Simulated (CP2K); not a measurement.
# CH3ClFIn (SMILES [CH3][In]([F])[Cl]) at GFN1-xTB

Aim: the vertical ionisation energy of CH3ClFIn at GFN1-xTB, from 2 runs. 

The results are computed with CP2K 2026.2.

2 further runs of the same task are left out: 2 that didn't finish.

**1. Starting point**

CH3ClFIn: 7 atoms, total charge 0, spin state singlet. As SMILES, `[CH3][In]([F])[Cl]`. The coordinates come from a PBE0-D4/def2-TZVP relaxation.

Bond lengths: C1–In2 2.122 Å, In2–F3 1.947 Å, In2–Cl4 2.316 Å, C1–H5 1.089 Å, C1–H6 1.090 Å, C1–H7 1.088 Å. Angles: C1–In2–F3 121.8°, C1–In2–Cl4 129.4°, F3–In2–Cl4 108.8°, In2–C1–H5 109.1°, In2–C1–H6 108.9°, In2–C1–H7 109.1°, H5–C1–H6 109.2°, H5–C1–H7 110.4°, H6–C1–H7 110.2°.

**2. A single-point energy at GFN1-xTB**

The input, molecule.xyz:

```xyz
7

C     -0.390800     0.951400     0.427300
In     0.391000    -0.846100    -0.384300
F      2.306000    -1.125500    -0.600500
Cl    -0.728400    -2.728700    -1.135500
H     -1.112900     1.373000    -0.270800
H     -0.891300     0.725700     1.368500
H      0.426300     1.650400     0.595200
```

The input, molecule.inp:

```
&GLOBAL
   PROJECT_NAME molecule
   RUN_TYPE ENERGY
   PRINT_LEVEL MEDIUM
&END GLOBAL

&FORCE_EVAL
   METHOD QUICKSTEP
   &DFT
      CHARGE 0
      MULTIPLICITY 1
      ! Quickstep
      &QS
         METHOD XTB
         EPS_DEFAULT 1.0E-10
         &XTB
            GFN_TYPE 1
            CHECK_ATOMIC_CHARGES F
         &END XTB
      &END QS
      &POISSON
         PERIODIC NONE
         POISSON_SOLVER ANALYTIC
      &END POISSON
      ! self-consistent field
      &SCF
         SCF_GUESS ATOMIC
         EPS_SCF 1.0E-07
         MAX_SCF 80
         &DIAGONALIZATION
            ALGORITHM STANDARD
         &END DIAGONALIZATION
         &MIXING
            METHOD BROYDEN_MIXING
            ALPHA 0.2
            NBUFFER 8
         &END MIXING
      &END SCF
      ! extra output
      &PRINT
         &MOMENTS
            PERIODIC F
            REFERENCE COM
            MAX_MOMENT 1
         &END MOMENTS
         &MO ON
            ENERGIES T
            OCCUPATION_NUMBERS T
            NDIGITS 6
            &EACH
               QS_SCF 0
            &END EACH
            ADD_LAST NUMERIC
         &END MO
         &HIRSHFELD OFF
         &END HIRSHFELD
      &END PRINT
   &END DFT
   ! structure
   &SUBSYS
      &CELL
         ABC [angstrom] 13.4 14.4 12.5
         PERIODIC NONE
      &END CELL
      &TOPOLOGY
         COORD_FILE_NAME molecule.xyz
         COORD_FILE_FORMAT XYZ
         &CENTER_COORDINATES
         &END CENTER_COORDINATES
      &END TOPOLOGY
   &END SUBSYS
&END FORCE_EVAL
```

Started as:

```
OMP_NUM_THREADS=1 cp2k.psmp -i molecule.inp -o molecule.out
```

Log:

```text
CP2K| version string:                                       CP2K version 2026.2
[...]
 GLOBAL| Method name                                                        CP2K
[...]
 GLOBAL| Run type                                                         ENERGY
[...]
                             - Atoms:                                          7
[...]
                             - Spherical basis functions:                     32
[...]
 Number of electrons:                                                         24
[...]
     1 NoMix/Diag. 0.20E+00    0.0     1.12722303       -14.6214385402 -1.46E+01
[...]
    39 Broy./Diag. 0.20E+00    0.0     0.00000010       -14.6979021007  2.37E-08
  *** SCF run converged in    39 steps ***
[...]
 TB_DIPOLE| Moment [Debye]         -2.75769955       3.22404001       1.52303313
 TB_DIPOLE| Derivative [a.u.]       0.00000000       0.00000000       0.00000000
[...]
 ENERGY| Total FORCE_EVAL ( QS ) energy [hartree]            -14.697902100709154
[...]
```

It took 0.82 s on 1 thread of Intel Xeon 6975P-C (Granite Rapids), shared host; peak memory 0.19 GiB.

**3. The doublet cation**

molecule.xyz is that of step 2.

The input, molecule.inp:

```
&GLOBAL
    PROJECT molecule
    RUN_TYPE ENERGY
    PRINT_LEVEL MEDIUM
&END GLOBAL

&FORCE_EVAL
    METHOD QUICKSTEP
    &DFT
        CHARGE 1
        MULTIPLICITY 2
        LSD T
        &QS
            METHOD XTB
            EPS_DEFAULT 1.0E-10
            &XTB
                GFN_TYPE 1
                CHECK_ATOMIC_CHARGES F
            &END XTB
        &END QS
        &POISSON
            PERIODIC NONE
            POISSON_SOLVER ANALYTIC
        &END POISSON
        &SCF
            SCF_GUESS ATOMIC
            EPS_SCF 1.0E-07
            MAX_SCF 40
            &OT ON
                MINIMIZER CG
                PRECONDITIONER FULL_SINGLE_INVERSE
            &END OT
            &OUTER_SCF
                EPS_SCF 1.0E-07
                MAX_SCF 10
            &END OUTER_SCF
        &END SCF
        &PRINT
            &MOMENTS
                PERIODIC F
                REFERENCE COM
                MAX_MOMENT 1
            &END MOMENTS
            &MO_CUBES
                NLUMO 3
                NHOMO -1
                WRITE_CUBE F
            &END MO_CUBES
            &HIRSHFELD OFF
            &END HIRSHFELD
        &END PRINT
    &END DFT
    &SUBSYS
        &CELL
            ABC [angstrom] 13.4 14.4 12.5
            PERIODIC NONE
        &END CELL
        &TOPOLOGY
            COORD_FILE_NAME molecule.xyz
            COORD_FILE_FORMAT XYZ
            &CENTER_COORDINATES
            &END CENTER_COORDINATES
        &END TOPOLOGY
    &END SUBSYS
&END FORCE_EVAL
```

Started as:

```
OMP_NUM_THREADS=1 cp2k.psmp -i molecule.inp -o molecule.out
```

Log:

```text
CP2K| version string:                                       CP2K version 2026.2
[...]
 GLOBAL| Method name                                                        CP2K
[...]
 GLOBAL| Run type                                                         ENERGY
[...]
                             - Atoms:                                          7
[...]
                             - Spherical basis functions:                     32
[...]
 Number of electrons:                                                         12
[...]
     1 OT CG       0.80E-01    0.0     0.04160410       -14.0488217677 -1.40E+01
[...]
     7 OT CG       0.20E+00    0.0     0.00000007       -14.1584300768 -8.83E-13
  *** SCF run converged in     7 steps ***
[...]
 TB_DIPOLE| Moment [Debye]         -4.44806222       2.96077299       1.49823188
 TB_DIPOLE| Derivative [a.u.]       0.00000000       0.00000000       0.00000000
[...]
 ENERGY| Total FORCE_EVAL ( QS ) energy [hartree]            -14.158430076802365
[...]
```

Run time: 1.4 s. Hardware: 1 thread of Intel Xeon 6975P-C (Granite Rapids), shared host; peak memory 0.2 GiB.

**4. What came out**

Level: GFN1-xTB.

| quantity | value |
| --- | --- |
| singlet CH3ClFIn: total energy | -14.69790 Eh |
| singlet CH3ClFIn: dipole moment (from atomic charges alone) | 4.51 D |
| singlet CH3ClFIn: HOMO energy | -11.99 eV |
| singlet CH3ClFIn: dispersion energy | -4.73 kJ/mol |
| doublet cation: total energy | -14.15843 Eh |
| doublet cation: HOMO energy (highest over α and β) | -17.40 eV |
| doublet cation: dispersion energy | -4.73 kJ/mol |
| vertical ionisation energy (to the doublet cation) | 14.680 eV |

The vertical ionisation energy comes to 14.68 eV (339 kcal/mol). No empirical shift is applied, and without it xTB methods put this difference several eV too high. The dipole (singlet CH3ClFIn) comes from point charges on the atoms alone, without atomic dipoles, so it is partial.
